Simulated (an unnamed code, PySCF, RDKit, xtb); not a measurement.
# Solving C3H10AlB, step by step

Task: start from the formula C3H10AlB, draw up candidate structures, narrow them down in stages, and characterise the one that lies lowest at 298.15 K.

The funnel: GFN2-xTB relaxations, single points with a density functional, relaxations at PBE0-D3(BJ)/pcseg-1, harmonic vibrations, and a last energy at a higher level. All values are calculated.

4 further runs of the same task are left out: 4 set aside as unsound or not needed.

**1. Possible bonding patterns**

A program enumerates the bonding patterns with one Lewis structure each (two rings at most, one unusual centre or charged pair), with their diastereomers. O–O, O–halogen and N–halogen bonds and N–N–N chains are not drawn. That gives 70 candidates.

c011 CB[CH2][AlH][CH3]; c021 [BH+][Al-]([CH3])([CH3])[CH3]; c029 [CH2+][BH2-]C[CH2][AlH2]; c030 C[BH2-][Al+][CH2]C; c037 CCC[BH][AlH2]; c056 BCC[CH2][AlH2]; c059 [CH2+][B@H-]([AlH2])CC; c100 CC[CH+][BH2-][AlH2]; c107 [BH3-][CH+][Al]([CH3])[CH3]; c109 [BH3-][C+](C)[AlH][CH3]; c120 BC[CH2][AlH][CH3]; c121 C[CH+][BH2-][AlH][CH3]; c126 CC[BH2-][Al+][CH3]; c133 B[CH2][AlH][CH2]C; c134 C[B-](C)(C)[AlH+]; c167 CCC[B+][AlH3-]; c177 CC(C)[B+][AlH3-]; c179 C[BH2-][C+](C)[AlH2]; c186 C[C+](C)[BH2-][AlH2]; c232 CC[B@H-](C)[AlH+]; c238 [CH3][AlH][B](C)C; c248 CC(C)[BH][AlH2]; c270 CB[C@H](C)[AlH2]; c277 [BH2][Al]([CH3])[CH2]C; c285 [CH2+][B@H-](C)[AlH][CH3]; c286 C[BH][AlH][CH2]C; c297 [BH3-][CH+][AlH][CH2]C; c319 C[BH-](C)[CH+][AlH2]; c323 CC[B](C)[AlH2]; c348 C[B+][AlH-]([CH3])[CH3]; c370 [BH2][Al-]([CH2+])([CH3])[CH3]; c372 [BH2][AlH][CH2]CC; c409 [BH3-][CH+]C[CH2][AlH2]; c421 [BH3-][CH+][C@H](C)[AlH2]; c438 C[BH][Al]([CH3])[CH3]; c444 CC[BH][AlH][CH3]; c447 [BH3-][Al+][CH](C)C; c459 CCC[BH2-][AlH+]; c484 [CH2+][BH2-][CH2][AlH][CH3]; c555 [CH2+][B@H-](C)[CH2][AlH2]; and 30 more.

Candidates are built by distance geometry, with a force field where one applies, in up to four conformers (letters a to d).

**2. Search with GFN2-xTB**

All 129 starts are relaxed the same way. One of them, c029a (enumerated, embedded by distance geometry and UFF), in full:

start.xyz

```xyz
15
c029a
C     -0.777286    -0.855152    -1.324543
C     -0.341142     0.565323     0.840169
C     -1.373041     1.688927     0.608766
Al    -0.697733     3.460747     1.378255
B     -0.862026    -0.766653     0.230561
H      0.156842    -0.686972    -1.826298
H     -1.654138    -0.954469    -1.915173
H     -1.971632    -1.019061     0.600955
H     -0.206249    -1.673952     0.675244
H      0.572021     0.826881     0.412346
H     -0.166477     0.439174     1.893094
H     -2.351646     1.473487     1.075872
H     -1.531329     1.846287    -0.531446
H     -0.453722     3.550038     2.969061
H     -0.435300     4.682427     0.379375
```

Command:

```console
$ xtb start.xyz --gfn 2 --opt
```

The log of the run (excerpt; [...] marks lines left out):

```text
* xtb version 6.7.1
[...]
          :  # basis functions                  36          :
[...]
          :  # electrons                        28          :
[...]
          :  Hamiltonian                  GFN2-xTB          :
[...]
          :  net charge                          0          :
          :  unpaired electrons                  0          :
[...]
   *** convergence criteria satisfied after 18 iterations ***
[...]
   *** GEOMETRY OPTIMIZATION CONVERGED AFTER 40 ITERATIONS ***
[...]
   *** convergence criteria satisfied after 3 iterations ***
[...]
         ::                     SUMMARY                     ::
         :::::::::::::::::::::::::::::::::::::::::::::::::::::
         :: total energy             -13.786881216906 Eh    ::
         :: gradient norm              0.000599450000 Eh/a0 ::
         :: HOMO-LUMO gap              3.697590701354 eV    ::
         ::.................................................::
         :: SCC energy               -13.971280123500 Eh    ::
         :: -> isotropic ES            0.046191684985 Eh    ::
         :: -> anisotropic ES          0.008015951417 Eh    ::
         :: -> anisotropic XC         -0.002431626760 Eh    ::
         :: -> dispersion             -0.007954314631 Eh    ::
         :: repulsion energy           0.184398906593 Eh    ::
         :: add. restraining           0.000000000000 Eh    ::
         :: total charge               0.000000000000 e     ::
         :::::::::::::::::::::::::::::::::::::::::::::::::::::
[...]
        14        2.0000           -0.3700807             -10.0704 (HOMO)
        15                         -0.2341967              -6.3728 (LUMO)
[...]
          | TOTAL ENERGY              -13.786881216906 Eh   |
          | GRADIENT NORM               0.000599450000 Eh/α |
          | HOMO-LUMO GAP               3.697590701354 eV   |
           -------------------------------------------------
[...]
```

**3. Distinct minima at GFN2-xTB**

129 of the 129 relaxations converged; 34 ended on a minimum already found. 95 distinct structures remain, the lowest 22 here:

| label | start | SMILES after | spin | energy (kcal/mol) | note |
| --- | --- | --- | --- | --- | --- |
| c100b | drawn | [CH3][CH2][CH]1[BH2][AlH2]1 ‡ | singlet | 0.0 | bonds changed |
| c923b | drawn | CCB[CH2][AlH2] | singlet | 1.0 |  |
| c600a | drawn | [CH3][CH2][CH]1[BH2][AlH2]1 ‡ | singlet | 1.3 | bonds changed |
| c698b | drawn | CCB[CH2][AlH2] | singlet | 1.6 | bonds changed |
| c785b | drawn | CCB[CH2][AlH2] | singlet | 2.0 | bonds changed |
| c580a | drawn | [CH3][CH]12[CH2][BH2]1[AlH2]2 ‡ | singlet | 2.0 | bonds changed |
| c799a | drawn | [CH3][C]1([CH3])[BH2][AlH2]1 ‡ | singlet | 2.1 | bonds changed |
| c421b | drawn | [CH3][CH][CH]1[BH2]2[H][AlH2]21 ‡ | singlet | 2.3 | bonds changed |
| c857a | drawn | [CH2][C]1([CH3])[BH2]2[H][AlH2]21 ‡ | singlet | 2.5 | bonds changed |
| c973a | drawn | B[C@H]([AlH2])CC | singlet | 2.5 | bonds changed |
| c589a | drawn | CB(C)[CH2][AlH2] | singlet | 2.7 | bonds changed |
| c849b | drawn | CB(C)[CH2][AlH2] | singlet | 2.7 |  |
| c923a | drawn | CCB[CH2][AlH2] | singlet | 2.7 |  |
| c319a | drawn | CB(C)[CH2][AlH2] | singlet | 2.8 | bonds changed |
| c059a | drawn | CCB[CH2][AlH2] | singlet | 2.8 | bonds changed |
| c421a | drawn | [CH3][CH][CH]1[BH2]2[H][AlH2]21 ‡ | singlet | 3.3 | bonds changed |
| c785a | drawn | CCB[CH2][AlH2] | singlet | 3.6 | bonds changed |
| c059b | drawn | CCB[CH2][AlH2] | singlet | 3.7 | bonds changed |
| c955a | drawn | B[C@H](C)[CH2][AlH2] | singlet | 4.6 |  |
| c645b | drawn | CB[C@H](C)[AlH2] | singlet | 4.8 | bonds changed |
| c179a | drawn | CB[C@H](C)[AlH2] | singlet | 5.0 | bonds changed |
| c319b | drawn | [CH3][BH]1[AlH2][CH]1[CH3] ‡ | singlet | 5.7 | bonds changed |

‡ marks the bonded skeleton alone, with all bonds drawn single: no Lewis structure was assigned that passes a check against the bond lengths.

**4. Screening with a density functional**

A choice of the minima (the low ones first, few conformers of a pattern, up to a cap) and the lowest that fell apart get a single point at r2SCAN-D4/def2-SVP on the tight-binding geometry, and one at HF/STO-3G for comparison. The lowest singlets are also tried as triplets at the same geometry (label ending in t). Within 40 kcal/mol but not screened, among others: c785b, c923a, c319a, c059a, c785a, c059b, c319b, c955b, c029a, c698a and 67 more. The first, c100b:

input.yaml

```yaml
crystal:
  periodic: [false, false, false]
  atoms:
    - symbol: C
      position_ang: [-1.990026, 0.275233, 1.817127]
    - symbol: C
      position_ang: [-0.724816, -0.117969, 1.064714]
    - symbol: C
      position_ang: [-0.514843, 0.733183, -0.181696]
    - symbol: Al
      position_ang: [-0.037055, 2.591449, 0.601765]
    - symbol: B
      position_ang: [0.843414, 0.972981, -0.803224]
    - symbol: H
      position_ang: [-1.922801, 1.331745, 2.108227]
    - symbol: H
      position_ang: [-2.870774, 0.153899, 1.189047]
    - symbol: H
      position_ang: [-2.121321, -0.324623, 2.715207]
    - symbol: H
      position_ang: [0.140016, 0.000433, 1.729201]
    - symbol: H
      position_ang: [-0.779700, -1.174597, 0.786851]
    - symbol: H
      position_ang: [-1.410085, 0.762250, -0.810554]
    - symbol: H
      position_ang: [0.936733, 1.491493, -1.859946]
    - symbol: H
      position_ang: [1.828285, 0.708203, -0.200336]
    - symbol: H
      position_ang: [-0.323452, 3.970185, -0.045057]
    - symbol: H
      position_ang: [0.457072, 2.649074, 2.072967]
basis:
  gaussian:
    orbitals: def2-SVP
scf:
  lower_state_search: "off"
hamiltonian:
  xc: r2scan
  dispersion: d4
```

Command:

```console
$ dft run input.yaml --threads 2 --pin off --max-ram 4350MiB --events-out events.jsonl --progress --plain --runs-dir runs
```

The log of the run (excerpt; [...] marks lines left out):

```text
Warning: RAYON_NUM_THREADS=2 ignored (pool sized by the plan → 2); use --threads N
Functional definition: r2SCAN
  name "r2SCAN"
[...]
1401 factors; their error is unknown
[...]
mean field -10537.97463845 eV, -387.2634250675 hartree, gradient 7.9e-6 eV, S^2 0.000000; 0 other end points of the search recorded, 0 dependent functions left out
reference -10537.97465179 eV, -387.2634255575 hartree; 23, 23 occupied and 101, 101 virtual orbitals, 1401 factors
Total energy: -10538.05440953 eV, -387.2663566002 hartree
Checks for a lower state left out: stability, starts, cluster_reference, orbital_swaps, neighbouring_geometries, increment
```

It took 2.4 s on 2 threads of Arm Neoverse V2, shared host.

Relative energies in kcal/mol, each column from its lowest structure that stays in one piece:

| label | SMILES | spin | GFN2-xTB | HF/STO-3G | r2SCAN-D4/def2-SVP |
| --- | --- | --- | --- | --- | --- |
| c589a | CB(C)[CH2][AlH2] | singlet | 2.7 | 0.0 | 0.0 |
| c849b | CB(C)[CH2][AlH2] | singlet | 2.7 | 0.1 | 0.1 |
| c555b | [CH3][BH]12[CH2][CH2]1[AlH2]2 ‡ | singlet | 7.2 | 32.1 | 13.9 |
| c923b | CCB[CH2][AlH2] | singlet | 1.0 | 15.0 | 13.9 |
| c698b | CCB[CH2][AlH2] | singlet | 1.6 | 12.2 | 14.3 |
| c179a | CB[C@H](C)[AlH2] | singlet | 5.0 | 16.8 | 17.9 |
| c645b | CB[C@H](C)[AlH2] | singlet | 4.8 | 17.9 | 18.2 |
| c580a | [CH3][CH]12[CH2][BH2]1[AlH2]2 ‡ | singlet | 2.0 | 39.7 | 19.6 |
| c421a | [CH3][CH][CH]1[BH2]2[H][AlH2]21 ‡ | singlet | 3.3 | 53.7 | 21.9 |
| c857a | [CH2][C]1([CH3])[BH2]2[H][AlH2]21 ‡ | singlet | 2.5 | 57.4 | 23.4 |
| c421b | [CH3][CH][CH]1[BH2]2[H][AlH2]21 ‡ | singlet | 2.3 | 59.3 | 26.2 |
| c100b | [CH3][CH2][CH]1[BH2][AlH2]1 ‡ | singlet | 0.0 | 31.2 | 29.1 |
| c973a | B[C@H]([AlH2])CC | singlet | 2.5 | 27.3 | 29.3 |
| c799a | [CH3][C]1([CH3])[BH2][AlH2]1 ‡ | singlet | 2.1 | 36.6 | 29.4 |
| c600a | [CH3][CH2][CH]1[BH2][AlH2]1 ‡ | singlet | 1.3 | 31.6 | 29.7 |
| c955a | B[C@H](C)[CH2][AlH2] | singlet | 4.6 | 38.4 | 35.0 |
| c589at | CB(C)[CH2][AlH2] | triplet | – | – | 97.6 |
| c555bt | [CH3][BH]12[CH2][CH2]1[AlH2]2 ‡ | triplet | – | – | 132.8 |

‡ marks the bonded skeleton alone, with all bonds drawn single: no Lewis structure was assigned that passes a check against the bond lengths.

Measured from c589a, GFN2-xTB misplaces c955a by 33 kcal/mol against r2SCAN-D4/def2-SVP, so minima dropped on its energies alone could hide the lowest isomer.

**5. Relaxing the best candidates**

6 candidates are relaxed at PBE0-D3(BJ)/pcseg-1 (chosen among the lowest in one piece). The first, c589a:

input.yaml

```yaml
basis:
  gaussian:
    orbitals: pcseg-1.json
crystal:
  periodic: [false, false, false]
  atoms:
    - {symbol: C, position_ang: [0.218379, -0.553532, 0.015827]}
    - {symbol: C, position_ang: [-0.564831, 1.611550, 1.400761]}
    - {symbol: C, position_ang: [-1.587210, -0.869594, 2.032319]}
    - {symbol: Al, position_ang: [2.045422, -0.699721, 0.816647]}
    - {symbol: B, position_ang: [-0.665412, 0.053413, 1.134888]}
    - {symbol: H, position_ang: [0.360787, 0.119814, -0.842072]}
    - {symbol: H, position_ang: [-0.103543, -1.532699, -0.359139]}
    - {symbol: H, position_ang: [-0.962588, 2.192149, 0.569596]}
    - {symbol: H, position_ang: [0.490678, 1.889356, 1.484841]}
    - {symbol: H, position_ang: [-1.072118, 1.948702, 2.301640]}
    - {symbol: H, position_ang: [-1.622881, -0.547294, 3.071459]}
    - {symbol: H, position_ang: [-2.614003, -0.829373, 1.667168]}
    - {symbol: H, position_ang: [-1.287812, -1.916470, 2.015514]}
    - {symbol: H, position_ang: [2.743893, -2.041930, 1.163568]}
    - {symbol: H, position_ang: [2.907676, 0.548227, 1.145966]}
total_charge: 0
hamiltonian:
  xc: pbe0
  dispersion: d3bj
scf:
  lower_state_search: off
relax:
  f_tol: 0.003
```

The basis set pcseg-1 is read from a file made from the Basis Set Exchange's data (not shown).

Command:

```console
$ dft run input.yaml --threads 2 --pin off --max-ram 4350MiB --events-out events.jsonl --progress --plain --runs-dir runs
```

The log of the run (excerpt; [...] marks lines left out):

```text
Warning: RAYON_NUM_THREADS=2 ignored (pool sized by the plan → 2); use --threads N
[...]
Functional definition: PBE0
  name "PBE0"
[...]
1410 factors; integrals over basis functions are off by at most 3.6e-4 eV
[...]
mean field -10538.25616132 eV, -387.2737708420 hartree, gradient 6.1e-6 eV, S^2 0.000000; 0 other end points of the search recorded, 0 dependent functions left out
[...]
Atom 11 at    -2.520843    -0.580613     1.974029 Å, force     0.000536    -0.000664     0.000218 eV/Å
Atom 12 at    -1.415538    -1.939837     1.655017 Å, force     0.000146     0.000192    -0.000147 eV/Å
Atom 13 at     2.263302    -2.251328     1.624954 Å, force    -0.000378     0.002128    -0.001427 eV/Å
Atom 14 at     3.213573     0.263196     0.998561 Å, force    -0.001169    -0.001448    -0.000196 eV/Å
Dipole moment:    -0.025000    -0.007243    -0.103497 e Å
Checks for a lower state left out: stability, starts, cluster_reference, orbital_swaps, neighbouring_geometries, increment
```

Run time: 1.7 min. Hardware: 2 threads of Arm Neoverse V2, shared host.

Energy change by step (eV): 0.0000, -0.0846, -0.0933, -0.0950, -0.1032, -0.0906, -0.1017, -0.1056, -0.1077, -0.1072, -0.1092, -0.1107, -0.1105, -0.1118, -0.1123, -0.1125, -0.1126, -0.1128, -0.1130, -0.1131, -0.1133, -0.1133, -0.1134, -0.1135, -0.1135, -0.1136, -0.1136, -0.1136, -0.1137, -0.1137.

After the run. Bond lengths: C1–Al4 1.970 Å, C1–B5 1.542 Å, C2–B5 1.575 Å, C3–B5 1.575 Å, C1–H6 1.100 Å, C1–H7 1.101 Å, C2–H8 1.104 Å, C2–H9 1.098 Å, C2–H10 1.099 Å, C3–H11 1.102 Å, C3–H12 1.101 Å, C3–H13 1.097 Å, Al4–H14 1.591 Å, Al4–H15 1.591 Å. Some angles: Al4–C1–B5 106.7°, C1–B5–C2 120.2°, C1–B5–C3 120.9°, C2–B5–C3 118.8°, C1–Al4–H14 119.8°, C1–Al4–H15 119.9°, Al4–C1–H6 105.2°, Al4–C1–H7 104.1°, B5–C1–H6 114.5°, B5–C1–H7 113.7°.

(Part 1 of 3 ends here.)
